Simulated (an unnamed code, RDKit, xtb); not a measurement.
# C3H8OSeSi2: which of the isomers drawn lies lowest?

A sample of isomers of C3H8OSeSi2 is drawn. Aim: find which of them has the lowest free energy at 298.15 K, then its properties. The sample is small against all isomers, and the most stable one of this formula need not be in it.

Plan: many cheap relaxations first (GFN2-xTB), then density-functional screening, relaxation at B3LYP-D3(BJ)/def2-SVP, vibrations (at GFN2-xTB) and a final energy. The numbers are computed, not measured.

1 further run of the same task is left out (set aside as unsound or not needed).

**1. Candidates**

Isomers were taken from a list of plausible structures; this is a sample, not all of them. That gives 12 candidates.

| label | SMILES | spin |
| --- | --- | --- |
| c046 | C#C[SiH2][Se][SiH2]OC | singlet |
| c080 | C#C[Si@](O)([SiH3])[Se]C | singlet |
| c110 | [SiH3]C[Si@]1([SeH])C=CO1 | singlet |
| c125 | O=C[Si@@H]1C[SiH2][Se]C1 | singlet |
| c178 | [SiH3][Se]C1=CC[SiH2]O1 | singlet |
| c209 | C#C[Si@](O)([SeH])C[SiH3] | singlet |
| c471 | [SiH3]O[Si@@H]1C=CC[Se]1 | singlet |
| c472 | CC#C[SiH2][Se][SiH2]O | singlet |
| c578 | C#C[SiH2]OC[Se][SiH3] | singlet |
| c580 | C[Se]C1=CO[SiH2][SiH2]1 | singlet |
| c606 | [SiH3][Se][Si@@H]1C=CCO1 | singlet |
| c977 | O[SiH2]C#CC[Se][SiH3] | singlet |

Candidates are built by distance geometry, with a force field where one applies, in up to four conformers (letters a to d).

**2. Search with GFN2-xTB**

All 30 starts are relaxed the same way. One of them, c110b (taken from a list of plausible isomers, embedded by distance geometry and UFF), in full:

Contents of start.xyz:

```xyz
15
c110b
C     -0.906939    -1.071359    -1.550143
C     -0.618002     0.367459     1.079779
C     -0.766716     1.719625     0.704059
O     -0.179104     1.679767    -0.607863
Se     2.356178    -0.412442    -0.250570
Si    -0.251910    -0.875697    -3.337627
Si     0.118036    -0.001501    -0.470050
H     -0.353233     0.514913    -3.782962
H     -1.029490    -1.716107    -4.231767
H      1.218134    -1.273991    -3.416660
H     -0.755410    -2.116335    -1.274377
H     -1.967368    -0.719953    -1.529567
H      2.063841    -1.860397     0.182919
H     -0.869841    -0.217930     1.899259
H     -1.281561     2.543371     1.208170
```

Started as:

```sh
$ xtb start.xyz --gfn 2 --opt
```

Log (excerpt; [...] marks lines left out):

```text
* xtb version 6.7.1
[...]
          :  # basis functions                  54          :
[...]
          :  # electrons                        40          :
[...]
          :  Hamiltonian                  GFN2-xTB          :
[...]
          :  net charge                          0          :
          :  unpaired electrons                  0          :
[...]
   *** convergence criteria satisfied after 15 iterations ***
[...]
   *** GEOMETRY OPTIMIZATION CONVERGED AFTER 19 ITERATIONS ***
[...]
   *** convergence criteria satisfied after 3 iterations ***
[...]
         ::                     SUMMARY                     ::
         :::::::::::::::::::::::::::::::::::::::::::::::::::::
         :: total energy             -21.189049552648 Eh    ::
         :: gradient norm              0.000610404308 Eh/a0 ::
         :: HOMO-LUMO gap              3.944028724551 eV    ::
         ::.................................................::
         :: SCC energy               -21.404841066962 Eh    ::
         :: -> isotropic ES            0.061807458220 Eh    ::
         :: -> anisotropic ES         -0.000761763844 Eh    ::
         :: -> anisotropic XC          0.003728855916 Eh    ::
         :: -> dispersion             -0.013303328098 Eh    ::
         :: repulsion energy           0.215791514314 Eh    ::
         :: add. restraining           0.000000000000 Eh    ::
         :: total charge              -0.000000000000 e     ::
         :::::::::::::::::::::::::::::::::::::::::::::::::::::
[...]
        20        2.0000           -0.3816371             -10.3849 (HOMO)
        21                         -0.2366967              -6.4408 (LUMO)
[...]
     #   Z          covCN         q      C6AA      α(0)
     1   6          3.599    -0.250    26.269     7.415
     2   6          2.801    -0.189    32.938     9.402
     3   6          3.444     0.097    21.386     7.013
     4   8          1.637    -0.411    21.079     6.197
     5  34          1.799    -0.330   247.011    27.387
     6  14          3.689     0.459    98.253    18.988
     7  14          4.137     0.619    93.843    18.523
     8   1          0.919    -0.080     4.913     3.467
     9   1          0.918    -0.095     5.407     3.637
    10   1          0.918    -0.087     5.127     3.541
    11   1          0.925     0.022     2.706     2.572
    12   1          0.925     0.035     2.511     2.478
    13   1          0.925     0.134     1.505     1.919
    14   1          0.927     0.043     2.404     2.425
[...]
     #   Z sym  total        # sym  WBO       # sym  WBO       # sym  WBO
 ---------------------------------------------------------------------------
     1   6      3.965 --    11      0.988    12      0.981     7      0.884
                             6      0.873
     2   6      3.961 --     3      1.880    14      0.973     7      0.845
                             4      0.132
     3   6      3.935 --     2      1.880     4      1.079    15      0.959
     4   8      2.214 --     3      1.079     7      0.913     2      0.132
     5  34      2.116 --    13      0.969     7      0.951
     6  14      3.595 --     8      0.902    10      0.899     9      0.893
                             1      0.873
     7  14      3.645 --     5      0.951     4      0.913     1      0.884
                             2      0.845
     8   1      0.994 --     6      0.902
     9   1      0.989 --     6      0.893
[...]
molecular dipole:
                 x           y           z       tot (Debye)
 q only:       -0.637      -1.099      -0.411
   full:       -1.141      -0.590      -0.113       3.279
molecular quadrupole (traceless):
[...]
          | TOTAL ENERGY              -21.189049552648 Eh   |
          | GRADIENT NORM               0.000610404308 Eh/α |
          | HOMO-LUMO GAP               3.944028724551 eV   |
           -------------------------------------------------
[...]
```

**3. What the search left**

30 of the 30 relaxations converged; 1 ended on a minimum already found. 29 distinct structures remain, the lowest 22 here:

| label | start | SMILES after | spin | energy (kcal/mol) |
| --- | --- | --- | --- | --- |
| c471a | drawn | [SiH3]O[Si@@H]1C=CC[Se]1 | singlet | 0.0 |
| c606b | drawn | [SiH3][Se][Si@@H]1C=CCO1 | singlet | 20.9 |
| c606a | drawn | [SiH3][Se][Si@@H]1C=CCO1 | singlet | 21.0 |
| c178a | drawn | [SiH3][Se]C1=CC[SiH2]O1 | singlet | 27.8 |
| c472a | drawn | CC#C[SiH2][Se][SiH2]O | singlet | 36.5 |
| c472b | drawn | CC#C[SiH2][Se][SiH2]O | singlet | 39.0 |
| c472c | drawn | CC#C[SiH2][Se][SiH2]O | singlet | 39.2 |
| c046b | drawn | C#C[SiH2][Se][SiH2]OC | singlet | 49.8 |
| c046a | drawn | C#C[SiH2][Se][SiH2]OC | singlet | 50.1 |
| c046d | drawn | C#C[SiH2][Se][SiH2]OC | singlet | 50.5 |
| c046c | drawn | C#C[SiH2][Se][SiH2]OC | singlet | 50.6 |
| c977b | drawn | O[SiH2]C#CC[Se][SiH3] | singlet | 59.2 |
| c977a | drawn | O[SiH2]C#CC[Se][SiH3] | singlet | 61.1 |
| c580a | drawn | C[Se]C1=CO[SiH2][SiH2]1 | singlet | 63.9 |
| c578d | drawn | C#C[SiH2]OC[Se][SiH3] | singlet | 66.4 |
| c578a | drawn | C#C[SiH2]OC[Se][SiH3] | singlet | 66.5 |
| c578b | drawn | C#C[SiH2]OC[Se][SiH3] | singlet | 66.7 |
| c578c | drawn | C#C[SiH2]OC[Se][SiH3] | singlet | 70.2 |
| c110b | drawn | [SiH3][CH2][Si]1([SeH])[CH][CH][O]1 ‡ | singlet | 73.7 |
| c110c | drawn | [SiH3][CH2][Si]1([SeH])[CH][CH][O]1 ‡ | singlet | 73.9 |
| c110a | drawn | [SiH3][CH2][Si]1([SeH])[CH][CH][O]1 ‡ | singlet | 73.9 |
| c209a | drawn | C#C[Si@](O)([SeH])C[SiH3] | singlet | 78.2 |

‡ marks the bonded skeleton alone, with all bonds drawn single: no Lewis structure was assigned that passes a check against the bond lengths.

**4. Single points on the low minima**

A choice of the minima (the low ones first, few conformers of a pattern, up to a cap) and the lowest that fell apart get a single point at r2SCAN-D4/def2-SVP on the tight-binding geometry, and one at HF/STO-3G for comparison. The lowest singlets are also tried as triplets at the same geometry (label ending in t). The first, c471a:

Contents of input.yaml:

```yaml
crystal:
  periodic: [false, false, false]
  atoms:
    - symbol: C
      position_ang: [-2.631810, -0.725422, 0.669267]
    - symbol: C
      position_ang: [-2.810437, -1.550597, 1.690628]
    - symbol: C
      position_ang: [-1.697345, -2.076788, 2.523736]
    - symbol: O
      position_ang: [-0.607496, 1.360104, 0.266322]
    - symbol: Se
      position_ang: [0.066112, -1.304144, 2.048681]
    - symbol: Si
      position_ang: [-0.262020, 2.754648, 1.034145]
    - symbol: Si
      position_ang: [-0.865912, -0.233085, 0.270847]
    - symbol: H
      position_ang: [0.110090, 3.634139, -0.068019]
    - symbol: H
      position_ang: [-1.481865, 3.173509, 1.724422]
    - symbol: H
      position_ang: [0.829495, 2.506014, 1.971358]
    - symbol: H
      position_ang: [-0.320153, -0.683215, -1.002424]
    - symbol: H
      position_ang: [-3.468077, -0.375675, 0.085831]
    - symbol: H
      position_ang: [-3.791251, -1.902843, 1.988980]
    - symbol: H
      position_ang: [-1.614364, -3.161325, 2.411355]
    - symbol: H
      position_ang: [-1.870473, -1.865781, 3.582148]
basis:
  gaussian: {orbitals: def2-SVP}
hamiltonian: {xc: {name: r2SCAN}, dispersion: d4}
scf: {lower_state_search: off}
```

Started as:

```sh
$ dft run input.yaml --threads 4 --pin off --max-ram 7830MiB --events-out events.jsonl --progress --plain --runs-dir runs
```

Log (excerpt; [...] marks lines left out):

```text
Warning: RAYON_NUM_THREADS=4 ignored (pool sized by the plan → 4); use --threads N
Functional definition: r2SCAN
  name "r2SCAN"
[...]
1819 factors; their error is unknown
[...]
mean field -86374.21542286 eV, -3174.1938702440 hartree, gradient 4.4e-6 eV, S^2 0.000000; 0 other end points of the search recorded, 0 dependent functions left out
reference -86374.21543591 eV, -3174.1938707236 hartree; 48, 48 occupied and 116, 116 virtual orbitals, 1819 factors
Total energy: -86374.33869155 eV, -3174.1984002849 hartree
Checks for a lower state left out: stability, starts, cluster_reference, orbital_swaps, neighbouring_geometries, increment
```

Wall time 3.3 s (4 threads of Arm Neoverse V1, shared host); peak memory 0.25 GiB.

Relative energies in kcal/mol, each column from its lowest structure that stays in one piece:

```csv
label,SMILES,spin,GFN2-xTB,HF/STO-3G,r2SCAN-D4/def2-SVP
c471a,[SiH3]O[Si@@H]1C=CC[Se]1,singlet,0.0,4.5,0.0
c606a,[SiH3][Se][Si@@H]1C=CCO1,singlet,21.0,0.0,15.9
c606b,[SiH3][Se][Si@@H]1C=CCO1,singlet,20.9,0.5,17.2
c178a,[SiH3][Se]C1=CC[SiH2]O1,singlet,27.8,14.0,41.2
c471at,[SiH3]O[Si@@H]1C=CC[Se]1,triplet,–,–,96.0
c606at,[SiH3][Se][Si@@H]1C=CCO1,triplet,–,–,113.1
```

**5. Relaxing the best candidates**

3 candidates are relaxed at B3LYP-D3(BJ)/def2-SVP (chosen among the lowest in one piece, one conformer a pattern). The first, c471a:

Contents of input.yaml:

```yaml
crystal:
  periodic: [false, false, false]
  atoms:
    - {symbol: C, position_ang: [-2.631810, -0.725422, 0.669267]}
    - {symbol: C, position_ang: [-2.810437, -1.550597, 1.690628]}
    - {symbol: C, position_ang: [-1.697345, -2.076788, 2.523736]}
    - {symbol: O, position_ang: [-0.607496, 1.360104, 0.266322]}
    - {symbol: Se, position_ang: [0.066112, -1.304144, 2.048681]}
    - {symbol: Si, position_ang: [-0.262020, 2.754648, 1.034145]}
    - {symbol: Si, position_ang: [-0.865912, -0.233085, 0.270847]}
    - {symbol: H, position_ang: [0.110090, 3.634139, -0.068019]}
    - {symbol: H, position_ang: [-1.481865, 3.173509, 1.724422]}
    - {symbol: H, position_ang: [0.829495, 2.506014, 1.971358]}
    - {symbol: H, position_ang: [-0.320153, -0.683215, -1.002424]}
    - {symbol: H, position_ang: [-3.468077, -0.375675, 0.085831]}
    - {symbol: H, position_ang: [-3.791251, -1.902843, 1.988980]}
    - {symbol: H, position_ang: [-1.614364, -3.161325, 2.411355]}
    - {symbol: H, position_ang: [-1.870473, -1.865781, 3.582148]}
basis:
  gaussian: {orbitals: def2-SVP}
hamiltonian: {xc: {name: B3LYP}, dispersion: d3bj}
scf: {lower_state_search: off}
relax: {f_tol: 0.006}
```

Started as:

```sh
$ dft run input.yaml --threads 4 --pin off --max-ram 7830MiB --events-out events.jsonl --progress --plain --runs-dir runs
```

Log (excerpt; [...] marks lines left out):

```text
Warning: RAYON_NUM_THREADS=4 ignored (pool sized by the plan → 4); use --threads N
[...]
Functional definition: B3LYP
  name "B3LYP"
[...]
1743 factors; integrals over basis functions are off by at most 3.9e-4 eV
[...]
mean field -86380.71359477 eV, -3174.4326736571 hartree, gradient 3.7e-6 eV, S^2 0.000000; 0 other end points of the search recorded, 0 dependent functions left out
[...]
reference -86380.71391570 eV, -3174.4326854512 hartree; 48, 48 occupied and 116, 116 virtual orbitals, 1743 factors
relax step   1: F+E_penalty+E_count = -86381.57057871 eV  Δ(F+E_penalty+E_count) = +0.000e0 eV  max|allowed force component| = 1.017e0 eV/Å  Δτ_max = 0.0000 Å  (17 SCF iters, accepted)
[...]
relax step   7: F+E_penalty+E_count = -86381.77285305 eV  Δ(F+E_penalty+E_count) = -5.628e-3 eV  max|allowed force component| = 3.789e-2 eV/Å  Δτ_max = 0.1000 Å  (19 SCF iters, accepted)
[...]
Atom 6 at    -0.778288    -0.369923     0.077915 Å, force     0.002087    -0.000126     0.002286 eV/Å
Atom 7 at    -0.582168     3.782446     0.435019 Å, force    -0.000685     0.002306    -0.001351 eV/Å
Atom 8 at    -1.306881     2.346751     2.257728 Å, force    -0.003489    -0.000020     0.003189 eV/Å
Atom 9 at     1.056509     2.530847     1.721766 Å, force     0.003134     0.000342     0.000914 eV/Å
Atom 10 at    -0.266916    -0.888997    -1.213447 Å, force    -0.000909     0.000595    -0.000759 eV/Å
Atom 11 at    -3.399098    -0.473406    -0.173130 Å, force    -0.000004     0.000647     0.000654 eV/Å
Atom 12 at    -3.816442    -1.606698     1.962776 Å, force    -0.000678     0.000660     0.000315 eV/Å
Atom 13 at    -1.762716    -2.887047     2.771476 Å, force    -0.000176     0.000273    -0.000737 eV/Å
Atom 14 at    -1.830696    -1.299376     3.559448 Å, force    -0.000415    -0.000419     0.000406 eV/Å
Dipole moment:    -0.415404    -0.103183     0.166954 e Å
Checks for a lower state left out: stability, starts, cluster_reference, orbital_swaps, neighbouring_geometries, increment
```

Wall time 86 s (4 threads of Arm Neoverse V1, shared host); peak memory 0.51 GiB.

Energy change by step (eV): 0.0000, -0.1671, -0.1865, -0.1881, -0.1845, -0.1966, -0.2023, -0.2063, -0.2076, -0.2090, -0.2105, -0.2120, -0.2130, -0.2143, -0.2155, -0.2166, -0.2170, -0.2174, -0.2178, -0.2181, -0.2181, -0.2182, -0.2182, -0.2183.

After the run. Bond lengths: C1–C2 1.342 Å, C2–C3 1.500 Å, C3–Se5 1.992 Å, O4–Si6 1.669 Å, C1–Si7 1.863 Å, O4–Si7 1.664 Å, Se5–Si7 2.294 Å, Si6–H8 1.488 Å, Si6–H9 1.492 Å, Si6–H10 1.489 Å, Si7–H11 1.483 Å, C1–H12 1.095 Å, C2–H13 1.099 Å, C3–H14 1.102 Å, C3–H15 1.102 Å. Some angles: C1–C2–C3 123.8°, C2–C1–Si7 116.4°, C2–C3–Se5 113.1°, C3–Se5–Si7 89.9°, Si6–O4–Si7 137.2°, C1–Si7–O4 112.8°, C1–Si7–Se5 96.4°, O4–Si7–Se5 113.0°, C1–C2–H13 121.1°, C3–C2–H13 115.1°.

**6. After refinement**

```csv
label,spin,r2SCAN-D4/def2-SVP (kcal/mol),"B3LYP-D3(BJ)/def2-SVP, relaxed (kcal/mol)",time
c471a,singlet,0.0,0.0,86 s
c606a,singlet,15.9,17.6,57 s
c178a,singlet,41.2,42.1,29 s
```

c471a: Bond lengths: C1–C2 1.342 Å, C2–C3 1.500 Å, C3–Se5 1.992 Å, O4–Si6 1.669 Å, C1–Si7 1.863 Å, O4–Si7 1.664 Å, Se5–Si7 2.294 Å, Si6–H8 1.488 Å, Si6–H9 1.492 Å, Si6–H10 1.489 Å, Si7–H11 1.483 Å, C1–H12 1.095 Å, C2–H13 1.099 Å, C3–H14 1.102 Å, C3–H15 1.102 Å. Some angles: C1–C2–C3 123.8°, C2–C1–Si7 116.4°, C2–C3–Se5 113.1°, C3–Se5–Si7 89.9°, Si6–O4–Si7 137.2°, C1–Si7–O4 112.8°, C1–Si7–Se5 96.4°, O4–Si7–Se5 113.0°, C1–C2–H13 121.1°, C3–C2–H13 115.1°.

c606a: Bond lengths: C1–C2 1.344 Å, C2–C3 1.509 Å, C3–O4 1.418 Å, Se5–Si6 2.304 Å, C1–Si7 1.863 Å, O4–Si7 1.689 Å, Se5–Si7 2.293 Å, Si6–H8 1.487 Å, Si6–H9 1.489 Å, Si6–H10 1.489 Å, Si7–H11 1.486 Å, C1–H12 1.092 Å, C2–H13 1.097 Å, C3–H14 1.107 Å, C3–H15 1.107 Å. Some angles: C1–C2–C3 116.8°, C2–C1–Si7 106.8°, C2–C3–O4 109.6°, C3–O4–Si7 113.2°, Si6–Se5–Si7 93.5°, C1–Si7–O4 93.7°, C1–Si7–Se5 116.8°, O4–Si7–Se5 110.6°, C1–C2–H13 124.5°, C3–C2–H13 118.7°.

c178a: Bond lengths: C1–C2 1.346 Å, C2–C3 1.519 Å, C1–O4 1.373 Å, C1–Se5 1.915 Å, Se5–Si6 2.306 Å, C3–Si7 1.898 Å, O4–Si7 1.723 Å, Si6–H8 1.492 Å, Si6–H9 1.486 Å, Si6–H10 1.486 Å, C2–H11 1.091 Å, C3–H12 1.104 Å, C3–H13 1.104 Å, Si7–H14 1.487 Å, Si7–H15 1.487 Å. Some angles: C1–C2–C3 115.7°, C2–C1–O4 119.0°, C2–C1–Se5 126.4°, O4–C1–Se5 114.6°, C2–C3–Si7 100.6°, C1–O4–Si7 109.5°, C1–Se5–Si6 95.8°, C3–Si7–O4 95.2°, C1–C2–H11 122.0°, C3–C2–H11 122.3°.

**7. Harmonic analysis of the finalists**

The lowest few in one piece go on as finalists. In this search the thermal terms come from GFN2-xTB at its own nearest minimum. The first, c471a:

Contents of start.xyz:

```xyz
15
c471a
C     -2.558334    -0.759345     0.468054
C     -2.792482    -1.377802     1.636202
C     -1.712504    -1.802368     2.586232
O     -0.467703     1.264578     0.045218
Se     0.120915    -1.415703     1.910528
Si    -0.318702     2.505583     1.151491
Si    -0.778288    -0.369923     0.077915
H     -0.582168     3.782446     0.435019
H     -1.306881     2.346751     2.257728
H      1.056509     2.530847     1.721766
H     -0.266916    -0.888997    -1.213447
H     -3.399098    -0.473406    -0.173130
H     -3.816442    -1.606698     1.962776
H     -1.762716    -2.887047     2.771476
H     -1.830696    -1.299376     3.559448
```

Started as:

```sh
$ xtb start.xyz --gfn 2 --ohess tight
```

Log (excerpt; [...] marks lines left out):

```text
* xtb version 6.7.1
[...]
          :  # basis functions                  54          :
[...]
          :  # electrons                        40          :
[...]
          :  Hamiltonian                  GFN2-xTB          :
[...]
          :  net charge                          0          :
          :  unpaired electrons                  0          :
[...]
   *** convergence criteria satisfied after 15 iterations ***
[...]
   *** GEOMETRY OPTIMIZATION CONVERGED AFTER 23 ITERATIONS ***
[...]
   *** convergence criteria satisfied after 3 iterations ***
[...]
         ::                     SUMMARY                     ::
         :::::::::::::::::::::::::::::::::::::::::::::::::::::
         :: total energy             -21.306500246173 Eh    ::
         :: gradient norm              0.000395121770 Eh/a0 ::
         :: HOMO-LUMO gap              3.183984212167 eV    ::
         ::.................................................::
         :: SCC energy               -21.533470462802 Eh    ::
         :: -> isotropic ES            0.055334643704 Eh    ::
         :: -> anisotropic ES          0.000114273475 Eh    ::
         :: -> anisotropic XC          0.005686082588 Eh    ::
         :: -> dispersion             -0.013434658045 Eh    ::
         :: repulsion energy           0.226970216629 Eh    ::
         :: add. restraining           0.000000000000 Eh    ::
         :: total charge               0.000000000000 e     ::
         :::::::::::::::::::::::::::::::::::::::::::::::::::::
[...]
        20        2.0000           -0.3607019              -9.8152 (HOMO)
        21                         -0.2436925              -6.6312 (LUMO)
[...]
molecular dipole:
                 x           y           z       tot (Debye)
 q only:       -0.599       0.374      -0.266
   full:       -1.120       0.212      -0.353       3.032
molecular quadrupole (traceless):
[...]
          | TOTAL ENERGY              -21.306500246174 Eh   |
          | TOTAL ENTHALPY            -21.198898616904 Eh   |
          | TOTAL FREE ENERGY         -21.247384328644 Eh   |
          | GRADIENT NORM               0.000395036937 Eh/α |
[...]
```

**8. Thermal terms of the finalists**

As xtb prints them, at 298.15 K, with its own treatment of low modes:

```csv
label,SMILES,spin,lowest mode (cm⁻¹),zero-point (kcal/mol),G − E (kcal/mol)
c471a,[SiH3]O[Si@@H]1C=CC[Se]1,singlet,25,60.4,37.1
c606a,[SiH3][Se][Si@@H]1C=CCO1,singlet,11,61.0,37.7
c178a,[SiH3][Se]C1=CC[SiH2]O1,singlet,35,59.2,36.9
```

**9. Energies at the top level**

Each finalist gets a single point at CCSD(T)/def2-SVP + MP2/def2-TZVPP - MP2/def2-SVP.

c471a, CCSD(T)/def2-SVP:

Contents of input.yaml:

```yaml
crystal:
  periodic: [false, false, false]
  atoms:
    - {symbol: C, position_ang: [-2.558334, -0.759345, 0.468054]}
    - {symbol: C, position_ang: [-2.792482, -1.377802, 1.636202]}
    - {symbol: C, position_ang: [-1.712504, -1.802368, 2.586232]}
    - {symbol: O, position_ang: [-0.467703, 1.264578, 0.045218]}
    - {symbol: Se, position_ang: [0.120915, -1.415703, 1.910528]}
    - {symbol: Si, position_ang: [-0.318702, 2.505583, 1.151491]}
    - {symbol: Si, position_ang: [-0.778288, -0.369923, 0.077915]}
    - {symbol: H, position_ang: [-0.582168, 3.782446, 0.435019]}
    - {symbol: H, position_ang: [-1.306881, 2.346751, 2.257728]}
    - {symbol: H, position_ang: [1.056509, 2.530847, 1.721766]}
    - {symbol: H, position_ang: [-0.266916, -0.888997, -1.213447]}
    - {symbol: H, position_ang: [-3.399098, -0.473406, -0.173130]}
    - {symbol: H, position_ang: [-3.816442, -1.606698, 1.962776]}
    - {symbol: H, position_ang: [-1.762716, -2.887047, 2.771476]}
    - {symbol: H, position_ang: [-1.830696, -1.299376, 3.559448]}
basis:
  gaussian:
    orbitals: def2-SVP
correlation:
  method: ccsd_t
  frozen_orbitals: {O: 1, H: 0, C: 1, Si: 5, Se: 9}
```

Started as:

```sh
$ dft run input.yaml --threads 4 --pin off --max-ram 7830MiB --events-out events.jsonl --progress --plain --runs-dir runs
```

Log (excerpt; [...] marks lines left out):

```text
Warning: RAYON_NUM_THREADS=4 ignored (pool sized by the plan → 4); use --threads N
Functional definition: HF
  name "HF"
[...]
1617 factors; integrals over basis functions are off by at most 1.3e-3 eV
[...]
mean field -86268.56318223 eV, -3170.3112220148 hartree, gradient 8.3e-6 eV, S^2 0.000000; 0 other end points of the search recorded, 0 dependent functions left out
23 core orbitals not correlated: weight in the atoms' cores, before any rotation towards them, 1.000 or more for the frozen orbitals, at most 0.000 for the correlated occupied ones
reference -86268.56318223 eV, -3170.3112220148 hartree; 25, 25 occupied and 116, 116 virtual orbitals, 1617 factors
second order -27.36408861 eV of doubles, -0.00000000 eV of singles
cycle   1  -28.04672638 eV  change   -6.8e-1 eV  update   1.3e-1
[...]
cycle   9  -29.01979006 eV  change   -3.2e-5 eV  update   4.1e-5
perturbative correction -0.94682462 eV, -0.0347951631 hartree
Total energy: -86298.52979692 eV, -3171.4124747923 hartree
```

Run time: 58 s. Hardware: 4 threads of Arm Neoverse V1, shared host; peak memory 1.6 GiB.

(Part 1 of 2 ends here.)
